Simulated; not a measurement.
# Tl2SnH4: from a guess to a relaxed structure, part 2 of 4

Aim: relax a trial structure of Tl2SnH4 and see where it ends.

DFT PBE, scalar-relativistic, plane waves, PAW. Earlier steps stand in the parts before.

### Step 4. Another rough relaxation

The end of the coarse run is made exact in the group found at a tolerance of 0.06 Å and reduced to its primitive cell.

The input, input.yaml:

```yaml
crystal:
  lattice:
    - [3.6720597317, 0.0, 0.0]
    - [-1.8360298658, 3.1800970118, 0.0]
    - [0.0, 0.0, 11.9319370217]
  atoms:
    - { symbol: Tl, position: [0.0, 0.0, 0.7606564362] }
    - { symbol: Tl, position: [0.0, 0.0, 0.2393435638] }
    - { symbol: Sn, position: [0.3333333333, 0.6666666667, 0.0] }
    - { symbol: H, position: [0.0, 0.0, 0.4177248749] }
    - { symbol: H, position: [0.0, 0.0, 0.5822751251] }
    - { symbol: H, position: [0.0, 0.0, 0.5] }
    - { symbol: H, position: [0.0, 0.0, 0.0] }
basis:
  ecutwfc: 420
kpoints:
  mp_grid: { grid: [6, 6, 2] }
hamiltonian:
  xc: pbe
scf:
  occupations: { method: gaussian, width: 0.1 }
  lower_state_search: "off"
output:
  forces: true
  stress: true
  eigenvalues: true
relax:
  adjacent_minimum: "off"
  f_tol: 0.04
  max_steps: 70
  cell: { stress_tol: 0.4 }
```

Run with:

```bash
$ dft run input.yaml --threads 1 --pin off --max-ram 2560MiB --backend cpu --events-out ev --progress --plain --runs-dir out
```

The log of the run:

```text
Warning: RAYON_NUM_THREADS=1 ignored (pool sized by the plan → 1); use --threads N
Engine: dft, aarch64-unknown-linux-gnu
Pseudopotentials: kind: paw
Pseudopotential: Tl, paw, valence charge 13, recommended cutoff 420 eV (normal), Tl.paw
Pseudopotential: Sn, paw, valence charge 14, recommended cutoff 420 eV (normal), Sn.paw
Pseudopotential: H, paw, valence charge 1, recommended cutoff 420 eV (normal), H.paw
Functional definition: PBE
  parameter kappa = 0.804
  parameter beta = 0.06672455060314922
  exchange = pbe_x(kappa = kappa, mu = beta*pi^2/3)
  correlation = pbe_c(beta = beta)
Crystal: 7 atoms, lattice volume = 139.335 Å³
Basis set: ecut = 420 eV, 2727 PW (Γ), exchange–correlation on 50×50×160 points (8 copies of the dense FFT grid, shifted against one another)
Bands: 29, of which v1, the nominal top of the filled ones, is band 22 counted from 1 (21 counted from 0)
Symmetry: 12 space group operations
Space group: P-6m2 (ITA 187), of the structure as read, at distance tolerance 5.2e-5 Å
k-points: 14 of 72 (time reversal used)
Non-local potential: Tl, projectors of the file, l = 0: 2, l = 1: 2, l = 2: 2, l = 3: 1
Non-local potential: Sn, projectors of the file, l = 0: 2, l = 1: 2, l = 2: 2, l = 3: 2
Non-local potential: H, projectors of the file, l = 0: 2, l = 1: 1
PAW form: soft (Blöchl's): semilocal exchange-correlation on the pseudo side does not see the compensation charge
PAW one-centre angular grid: Tl, 590 points (default); XC on 64 Gauss nodes
PAW one-centre angular grid: Sn, 590 points (default); XC on 64 Gauss nodes
PAW one-centre angular grid: H, 110 points (default); XC on 64 Gauss nodes
Initial density: superposition of atomic densities (neutral atoms: chi_scale 0, normalization atom), corrected by the library's trained network
Initial wavefunctions: pseudopotential atomic-orbital guess
Functional: x = pbe(κ = 0.804, μ = 0.2195149727645171), c = pbe(β = 0.06672455060314922)
SCF iter   1: F=—  HF=-28973.419146 eV  |F-HF|=—  |Δ(HF+E_count)|=         —  Δρ=1.12e-2  dr2=3.94e-1  ethr=1.77e-3  ⟨swp⟩=7.9  Hψ=2103  notcnv=0
preconditioner: auto → LDOS  [insulator: Δε(μ)=0.171 eV  Ē_g=14.742 eV  σ=0.100 eV  W_gap=0.74  n_scr=38 (ndim 8)  ℏωp=20.9 eV  f_vac=0.119  D(μ)=1.35/eV (n_scr^D=4)  ε∞_Penn≈3.0  β→1.0]
SCF iter   2: F=—  HF=-28973.357388 eV  |F-HF|=—  |Δ(HF+E_count)|=   6.18e-2  Δρ=8.55e-3  dr2=3.84e-1  ethr=8.96e-4  ⟨swp⟩=2.4  Hψ=658  notcnv=0  defer=30
SCF iter   3: F=—  HF=-28973.330646 eV  |F-HF|=—  |Δ(HF+E_count)|=   2.67e-2  Δρ=2.24e-3  dr2=3.01e-2  ethr=8.73e-4  ⟨swp⟩=1.8  Hψ=450  notcnv=0  defer=29
SCF iter   4: F=—  HF=-28973.328954 eV  |F-HF|=—  |Δ(HF+E_count)|=   1.69e-3  Δρ=1.21e-3  dr2=5.38e-3  ethr=6.85e-5  ⟨swp⟩=1.0  Hψ=471  notcnv=0  defer=29
SCF iter   5: F=—  HF=-28973.328510 eV  |F-HF|=—  |Δ(HF+E_count)|=   4.44e-4  Δρ=5.77e-4  dr2=8.08e-4  ethr=1.22e-5  ⟨swp⟩=1.2  Hψ=380  notcnv=0  defer=29
SCF iter   6: F=—  HF=-28973.328409 eV  |F-HF|=—  |Δ(HF+E_count)|=   1.01e-4  Δρ=1.95e-4  dr2=1.21e-4  ethr=1.84e-6  ⟨swp⟩=1.6  Hψ=396  notcnv=0  defer=29
SCF iter   7: F=—  HF=-28973.328399 eV  |F-HF|=—  |Δ(HF+E_count)|=   9.62e-6  Δρ=8.28e-5  dr2=1.08e-5  ethr=2.74e-7  ⟨swp⟩=1.7  Hψ=407  notcnv=0  defer=29
SCF iter   8: F=—  HF=-28973.328404 eV  |F-HF|=—  |Δ(HF+E_count)|=   5.15e-6  Δρ=4.35e-5  dr2=6.30e-6  ethr=2.46e-8  ⟨swp⟩=2.0  Hψ=684  notcnv=0  defer=29
SCF iter   9: F=—  HF=-28973.328404 eV  |F-HF|=—  |Δ(HF+E_count)|=   7.47e-7  Δρ=5.44e-6  dr2=1.45e-7  ethr=1.43e-8  ⟨swp⟩=2.1  Hψ=602  notcnv=0  defer=29
SCF iter  10: F=-28973.328403 eV  HF=-28973.328404 eV  |F-HF|=3.81e-8  |Δ(HF+E_count)|=   3.50e-9  Δρ=2.51e-6  dr2=4.23e-8  ethr=2.27e-10  ⟨swp⟩=10.3  Hψ=1861  notcnv=0
SCF 1 converged in 10 iterations: F = -28973.328403 eV  dr2 = 4.23e-8
relax step   1: F+E_penalty+E_count = -28973.32840348 eV  Δ(F+E_penalty+E_count) = +0.000e0 eV  max|allowed force component| = 3.862e-2 eV/Å  Δτ_max = 0.0000 Å  P = -0.506 GPa  Ω = 139.335 Å³  (10 SCF iters, dr2 threshold 1.00e-7 eV, accepted)
Crystal: 7 atoms, lattice volume = 133.883 Å³
Basis set: ecut = 420 eV, 2583 PW (Γ), exchange–correlation on 50×50×160 points (8 copies of the dense FFT grid, shifted against one another)
Initial density: handed on by an earlier stage of this run
Initial wavefunctions: those handed on with the density
iter 1 solved again at ethr=1.37e-5 eV; its pass at ethr=3.10e-3 eV (dr2=6.02e-3 eV) is discarded
SCF iter   1: F=—  HF=-28973.330551 eV  |F-HF|=—  |Δ(HF+E_count)|=         —  Δρ=1.47e-3  dr2=6.21e-3  ethr=1.37e-5  ⟨swp⟩=2.0  Hψ=2289  notcnv=0
preconditioner: auto → LDOS  [insulator: Δε(μ)=0.112 eV  Ē_g=14.898 eV  σ=0.100 eV  W_gap=0.57  n_scr=26 (ndim 8)  ℏωp=21.3 eV  f_vac=0.124  D(μ)=1.77/eV (n_scr^D=4)  ε∞_Penn≈3.0  β→1.0]
SCF iter   2: F=—  HF=-28973.329653 eV  |F-HF|=—  |Δ(HF+E_count)|=   8.97e-4  Δρ=6.87e-4  dr2=6.26e-4  ethr=1.37e-5  ⟨swp⟩=3.0  Hψ=732  notcnv=0
SCF iter   3: F=—  HF=-28973.329622 eV  |F-HF|=—  |Δ(HF+E_count)|=   3.16e-5  Δρ=3.80e-4  dr2=2.85e-4  ethr=1.42e-6  ⟨swp⟩=2.1  Hψ=697  notcnv=0
SCF iter   4: F=—  HF=-28973.329557 eV  |F-HF|=—  |Δ(HF+E_count)|=   6.47e-5  Δρ=2.13e-4  dr2=7.28e-5  ethr=6.48e-7  ⟨swp⟩=2.5  Hψ=678  notcnv=0
SCF iter   5: F=—  HF=-28973.329546 eV  |F-HF|=—  |Δ(HF+E_count)|=   1.15e-5  Δρ=1.38e-4  dr2=2.70e-5  ethr=1.65e-7  ⟨swp⟩=3.0  Hψ=725  notcnv=0
SCF iter   6: F=—  HF=-28973.329538 eV  |F-HF|=—  |Δ(HF+E_count)|=   7.75e-6  Δρ=4.55e-5  dr2=5.17e-6  ethr=6.13e-8  ⟨swp⟩=2.1  Hψ=632  notcnv=0
SCF iter   7: F=-28973.329537 eV  HF=-28973.329537 eV  |F-HF|=5.01e-8  |Δ(HF+E_count)|=   6.96e-7  Δρ=1.00e-5  dr2=1.47e-7  ethr=1.59e-9  ⟨swp⟩=4.6  Hψ=1760  notcnv=0
SCF 2 converged in 7 iterations: F = -28973.329537 eV  dr2 = 1.47e-7
relax step   2: F+E_penalty+E_count = -28973.32953706 eV  Δ(F+E_penalty+E_count) = -1.134e-3 eV  max|allowed force component| = 1.484e-1 eV/Å  Δτ_max = 0.0285 Å  P = +0.455 GPa  Ω = 133.883 Å³  energy of the carried Pulay correction = +2.879e-3 eV  (7 SCF iters, dr2 threshold 7.00e-7 eV, rejected (line search))
Crystal: 7 atoms, lattice volume = 137.098 Å³
Basis set: ecut = 420 eV, 2643 PW (Γ), exchange–correlation on 50×50×160 points (8 copies of the dense FFT grid, shifted against one another)
iter 1 solved again at ethr=1.31e-5 eV; its pass at ethr=3.10e-3 eV (dr2=5.76e-3 eV) is discarded
SCF iter   1: F=—  HF=-28973.335098 eV  |F-HF|=—  |Δ(HF+E_count)|=         —  Δρ=1.34e-3  dr2=5.83e-3  ethr=1.31e-5  ⟨swp⟩=1.8  Hψ=2251  notcnv=0
preconditioner: auto → LDOS  [insulator: Δε(μ)=0.158 eV  Ē_g=14.851 eV  σ=0.100 eV  W_gap=0.73  n_scr=38 (ndim 8)  ℏωp=21.0 eV  f_vac=0.126  D(μ)=1.43/eV (n_scr^D=4)  ε∞_Penn≈3.0  β→1.0]
SCF iter   2: F=—  HF=-28973.334587 eV  |F-HF|=—  |Δ(HF+E_count)|=   5.11e-4  Δρ=5.49e-4  dr2=1.93e-3  ethr=1.31e-5  ⟨swp⟩=2.4  Hψ=537  notcnv=0
SCF iter   3: F=—  HF=-28973.334347 eV  |F-HF|=—  |Δ(HF+E_count)|=   2.40e-4  Δρ=3.84e-4  dr2=3.68e-4  ethr=4.39e-6  ⟨swp⟩=2.0  Hψ=502  notcnv=0
SCF iter   4: F=—  HF=-28973.334304 eV  |F-HF|=—  |Δ(HF+E_count)|=   4.33e-5  Δρ=2.35e-4  dr2=8.65e-5  ethr=8.36e-7  ⟨swp⟩=2.4  Hψ=635  notcnv=0
SCF iter   5: F=—  HF=-28973.334280 eV  |F-HF|=—  |Δ(HF+E_count)|=   2.37e-5  Δρ=9.70e-5  dr2=1.83e-5  ethr=1.97e-7  ⟨swp⟩=2.0  Hψ=618  notcnv=0
SCF iter   6: F=—  HF=-28973.334282 eV  |F-HF|=—  |Δ(HF+E_count)|=   1.98e-6  Δρ=1.82e-5  dr2=4.45e-7  ethr=4.16e-8  ⟨swp⟩=2.7  Hψ=638  notcnv=0
SCF iter   7: F=—  HF=-28973.334280 eV  |F-HF|=—  |Δ(HF+E_count)|=   1.63e-6  Δρ=5.48e-6  dr2=4.81e-8  ethr=1.01e-9  ⟨swp⟩=2.0  Hψ=640  notcnv=0
SCF iter   8: F=-28973.334280 eV  HF=-28973.334280 eV  |F-HF|=1.27e-10  |Δ(HF+E_count)|=   1.21e-9  Δρ=1.12e-6  dr2=1.68e-9  ethr=1.02e-11  ⟨swp⟩=4.1  Hψ=1889  notcnv=0
SCF 3 converged in 8 iterations: F = -28973.334280 eV  dr2 = 1.68e-9
relax step   3: F+E_penalty+E_count = -28973.33428019 eV  Δ(F+E_penalty+E_count) = -5.877e-3 eV  max|allowed force component| = 1.140e-1 eV/Å  Δτ_max = 0.0118 Å  P = -0.153 GPa  Ω = 137.098 Å³  energy of the carried Pulay correction = +1.180e-3 eV  (8 SCF iters, accepted)
Crystal: 7 atoms, lattice volume = 135.205 Å³
Basis set: ecut = 420 eV, 2607 PW (Γ), exchange–correlation on 50×50×160 points (8 copies of the dense FFT grid, shifted against one another)
iter 1 solved again at ethr=2.26e-5 eV; its pass at ethr=3.10e-3 eV (dr2=9.94e-3 eV) is discarded
SCF iter   1: F=—  HF=-28973.338512 eV  |F-HF|=—  |Δ(HF+E_count)|=         —  Δρ=9.76e-4  dr2=1.00e-2  ethr=2.26e-5  ⟨swp⟩=1.9  Hψ=2161  notcnv=0
preconditioner: auto → LDOS  [insulator: Δε(μ)=0.228 eV  Ē_g=14.874 eV  σ=0.100 eV  W_gap=0.82  n_scr=26 (ndim 8)  ℏωp=21.2 eV  f_vac=0.122  D(μ)=0.83/eV (n_scr^D=4)  ε∞_Penn≈3.0  β→1.0]
SCF iter   2: F=—  HF=-28973.338987 eV  |F-HF|=—  |Δ(HF+E_count)|=   4.75e-4  Δρ=8.47e-4  dr2=1.39e-2  ethr=2.26e-5  ⟨swp⟩=2.1  Hψ=503  notcnv=0
SCF iter   3: F=—  HF=-28973.337669 eV  |F-HF|=—  |Δ(HF+E_count)|=   1.32e-3  Δρ=1.87e-4  dr2=4.64e-4  ethr=2.26e-5  ⟨swp⟩=1.1  Hψ=409  notcnv=0
SCF iter   4: F=—  HF=-28973.337619 eV  |F-HF|=—  |Δ(HF+E_count)|=   5.03e-5  Δρ=6.71e-5  dr2=9.08e-6  ethr=1.05e-6  ⟨swp⟩=1.6  Hψ=416  notcnv=0
SCF iter   5: F=-28973.337617 eV  HF=-28973.337617 eV  |F-HF|=1.62e-7  |Δ(HF+E_count)|=   1.26e-6  Δρ=1.72e-5  dr2=4.32e-7  ethr=1.59e-9  ⟨swp⟩=5.6  Hψ=2134  notcnv=0
SCF 4 converged in 5 iterations: F = -28973.337617 eV  dr2 = 4.32e-7
relax step   4: F+E_penalty+E_count = -28973.33761710 eV  Δ(F+E_penalty+E_count) = -3.337e-3 eV  max|allowed force component| = 8.636e-3 eV/Å  Δτ_max = 0.0064 Å  P = +0.023 GPa  Ω = 135.205 Å³  energy of the carried Pulay correction = +2.216e-3 eV  (5 SCF iters, dr2 threshold 7.00e-7 eV, accepted)
Initial wavefunctions: pseudopotential atomic-orbital guess (no wavefunctions were taken with the density)
iter 1 solved again at ethr=3.41e-7 eV; its pass at ethr=3.10e-3 eV (dr2=1.50e-4 eV) is discarded
SCF iter   1: F=—  HF=-28973.335459 eV  |F-HF|=—  |Δ(HF+E_count)|=         —  Δρ=7.53e-5  dr2=1.51e-6  ethr=3.41e-7  ⟨swp⟩=3.1  Hψ=3175  notcnv=0
preconditioner: auto → LDOS  [insulator: Δε(μ)=0.194 eV  Ē_g=14.885 eV  σ=0.100 eV  W_gap=0.81  n_scr=26 (ndim 8)  ℏωp=21.2 eV  f_vac=0.123  D(μ)=1.03/eV (n_scr^D=4)  ε∞_Penn≈3.0  β→1.0]
SCF iter   2: F=—  HF=-28973.335468 eV  |F-HF|=—  |Δ(HF+E_count)|=   8.60e-6  Δρ=1.92e-5  dr2=5.91e-7  ethr=3.43e-9  ⟨swp⟩=2.1  Hψ=714  notcnv=0
SCF iter   3: F=—  HF=-28973.335467 eV  |F-HF|=—  |Δ(HF+E_count)|=   1.90e-7  Δρ=7.45e-6  dr2=2.53e-7  ethr=1.34e-9  ⟨swp⟩=2.0  Hψ=641  notcnv=0
SCF iter   4: F=—  HF=-28973.335467 eV  |F-HF|=—  |Δ(HF+E_count)|=   3.14e-8  Δρ=2.22e-6  dr2=5.71e-9  ethr=5.76e-10  ⟨swp⟩=2.5  Hψ=632  notcnv=0
SCF iter   5: F=-28973.335467 eV  HF=-28973.335467 eV  |F-HF|=8.37e-11  |Δ(HF+E_count)|=  4.00e-11  Δρ=5.55e-7  dr2=4.07e-10  ethr=1.02e-11  ⟨swp⟩=5.7  Hψ=1659  notcnv=0
SCF 5 converged in 5 iterations: F = -28973.335467 eV  dr2 = 4.07e-10
relax step   5: F+E_penalty+E_count = -28973.33546735 eV  Δ(F+E_penalty+E_count) = +2.150e-3 eV  max|allowed force component| = 8.798e-3 eV/Å  Δτ_max = 0.0000 Å  P = +0.017 GPa  Ω = 135.205 Å³  stress off target by 1.09e-1 GPa  SCF on the basis re-selected at this cell (its energy is not comparable with the rows above)  (5 SCF iters)
basis re-selected at this cell: Δ(F+E_penalty+E_count) = +2.150e-3 eV, ΔP = -0.006 GPa vs the last step (what re-selecting the basis moved, of the pressure what is left beyond the Pulay correction that the steps carried, after the strain that the cell walked since its last selection, with what the two solves' SCF thresholds leave and, on support functions, any second-order correction that the steps lacked; it is no measure of the basis error at this ecutwfc). This SCF's stress stands 1.09e-1 GPa from its target on what of the cell is left free (relax.cell.stress_tol is 4.00e-1 GPa) and its largest allowed force component is 8.80e-3 eV/Å (relax.f_tol is 4.00e-2 eV/Å): within both
SCF converged after 5 iterations
Free energy (F): -28973.335467 eV
Harris-Foulkes:  -28973.335467 eV  (|F-HF|=8.37e-11)
Internal energy: -28973.330336 eV  (E = F + TS)
E sigma→0 (E₀):  -28973.332902 eV
Entropy (-TS):   -0.005131 eV (-0.733 meV/atom)
Fermi energy:    5.403797 eV
--- Per-component energies (eV) ---
  E_band       = -262.192852
  E_kinetic    = 903.789513
  E_local      = -4823.088860  (includes V_loc(G=0)·N_el)
  E_nonlocal   = 607.470960
  E_hartree    = 2187.201025
  E_xc         = -877.926186
  E_vxc        = -423.796295  (∫ρ·V_xc dr)
  E_paw        = -24465.201997  (= ΣΔE_a)
  E_vpaw       = -900.965821  (= ΣTr[D̂ρ^β])
  E_aug_tail   = -0.004391  (compensation charges beyond the density's cutoff)
  E_ewald      = -2505.570400
  E_smearing   = -0.005131  (= −TS)
  E_closure    = 0.000000  (closes the sum)
  Σ components = -28973.335467   (vs F -28973.335467, Δ=0.00e0)
--- Forces (eV/Å), atoms counted from 1 ---
  atom   1  Tl    -0.00000000    -0.00000000     0.00855369
  atom   2  Tl    -0.00000000    -0.00000000    -0.00855369
  atom   3  Sn     0.00000000     0.00000000     0.00000000
  atom   4  H      0.00000000    -0.00000000    -0.00879807
  atom   5  H     -0.00000000    -0.00000000     0.00879807
  atom   6  H     -0.00000000    -0.00000000    -0.00000000
  atom   7  H      0.00000000     0.00000000     0.00000000
  max |Σ_I F_I| component: 5.76e-17 eV/Å
--- Stress (GPa, compression-positive) ---
        0.079546       0.000000       0.000000
        0.000000       0.079546      -0.000000
        0.000000      -0.000000      -0.108608
  P = ⅓ Tr σ = 0.0168 GPa (0.168 kbar)
--- Band table (eV; the first three rows and the last of 14) ---
  k-point 0: bands = ["-16.0463", "-16.0463", "-16.0225", "-15.9568", "-15.9568", "-6.0231", "-5.9451", "-5.8780", "-5.8780", "-5.8774", "-5.8774", "-5.6282", "-5.6282", "-5.6272", "-5.6272", "-4.9876", "-2.6274", "-2.4617", "-0.2891", "2.4125", "6.5494", "6.6925", "8.2032", "10.2339", "10.2339", "12.4603", "13.2906", "13.3911", "13.3911"]
  k-point 1: bands = ["-16.0463", "-16.0463", "-16.0225", "-15.9568", "-15.9568", "-5.9980", "-5.9698", "-5.8779", "-5.8779", "-5.8774", "-5.8774", "-5.6280", "-5.6280", "-5.6273", "-5.6273", "-4.9866", "-2.9650", "-1.6978", "-1.0099", "3.9542", "3.9953", "7.4607", "10.2344", "10.2344", "10.2602", "10.3507", "13.4402", "13.4402", "13.4766"]
  k-point 2: bands = ["-16.0567", "-16.0267", "-16.0036", "-15.9658", "-15.9589", "-5.9737", "-5.9296", "-5.8888", "-5.8582", "-5.8015", "-5.8011", "-5.6918", "-5.6787", "-5.6391", "-5.6377", "-4.5483", "-2.3714", "-2.0440", "-0.0339", "2.7745", "5.4772", "6.7473", "7.5461", "9.2197", "9.7606", "10.0586", "10.6647", "12.4866", "12.9063"]
  k-point 13: bands = ["-16.0342", "-16.0017", "-15.9827", "-15.9805", "-15.9551", "-5.7856", "-5.7751", "-5.7630", "-5.7573", "-5.7535", "-5.7531", "-5.7519", "-5.7515", "-5.7510", "-5.7404", "-1.4223", "-0.8498", "-0.2354", "1.1703", "1.5983", "3.4288", "4.8124", "5.5112", "5.8232", "6.4380", "6.7062", "8.4336", "8.6452", "10.7887"]
--- Relaxed structure (4 steps of the walk, 3 accepted, 1 SCFs on fresh bases) ---
  F+E_penalty+E_count = -28973.33546735 eV   max|allowed force component| = 8.798e-3 eV/Å   (the final SCF, on the basis selected at the relaxed cell)
  cell:  # Å, volume = 135.2049 Å³
    - [3.616169995219697, -2.8428057529688464e-11, 0.0]
    - [-1.808084997585229, 3.131695080277524, 0.0]
    - [0.0, 0.0, 11.938898630963271]
  atoms:
    - { symbol: Tl, position: [2.6433881539117315e-17, -7.401486830888227e-17, 0.7591267749632661] }
    - { symbol: Tl, position: [2.6433881539117315e-17, -7.401486830888227e-17, 0.240873225036734] }
    - { symbol: Sn, position: [0.33333333333333326, 0.6666666666666665, -2.0769271491675236e-20] }
    - { symbol: H, position: [2.6433881539117315e-17, -7.401486830888227e-17, 0.4181610732387876] }
    - { symbol: H, position: [2.6433881539117315e-17, -7.401486830888227e-17, 0.5818389267612123] }
    - { symbol: H, position: [2.6433881539117315e-17, -7.401486830888227e-17, 0.49999999999999994] }
    - { symbol: H, position: [2.6433881539117346e-17, -7.401486830888229e-17, -2.0769271491675236e-20] }
```

Wall time 24 s (1 thread of Arm Neoverse V2, shared host); peak memory 0.36 GiB.

Relaxation path:

| step | energy from step 1 (eV/cell) | largest force component (eV/Å) | pressure (GPa) | volume (Å³) |
| --- | --- | --- | --- | --- |
| 1 | 0.0000 | 0.0386 | -0.51 | 139.34 |
| 2 | -0.0011 | 0.1484 | 0.46 | 133.88 |
| 3 | -0.0059 | 0.1139 | -0.15 | 137.10 |
| 4 | -0.0092 | 0.0086 | 0.02 | 135.20 |
| 5 | -0.0071 | 0.0088 | 0.02 | 135.20 |

Step 1 is the start. Step 5 repeats the geometry before it on a plane-wave basis chosen anew for that cell, so its energy need not be comparable with the rows above. Step 2 was tried and not accepted.

|  | before | after | change |
| --- | --- | --- | --- |
| a (Å) | 3.672 | 3.616 | -1.5 % |
| b (Å) | 3.672 | 3.616 | -1.5 % |
| c (Å) | 11.932 | 11.939 | +0.1 % |
| volume (Å³/atom) | 19.91 | 19.31 | -3.0 % |
| shortest distance (Å) | 0.982 | 0.977 | -0.5 % |
| space group (0.01 Å) | P-6m2 | P-6m2 | same |

The run keeps the 12 symmetry operations of the start, so it could not have lowered the symmetry.

(Continued in part 3 of 4.)
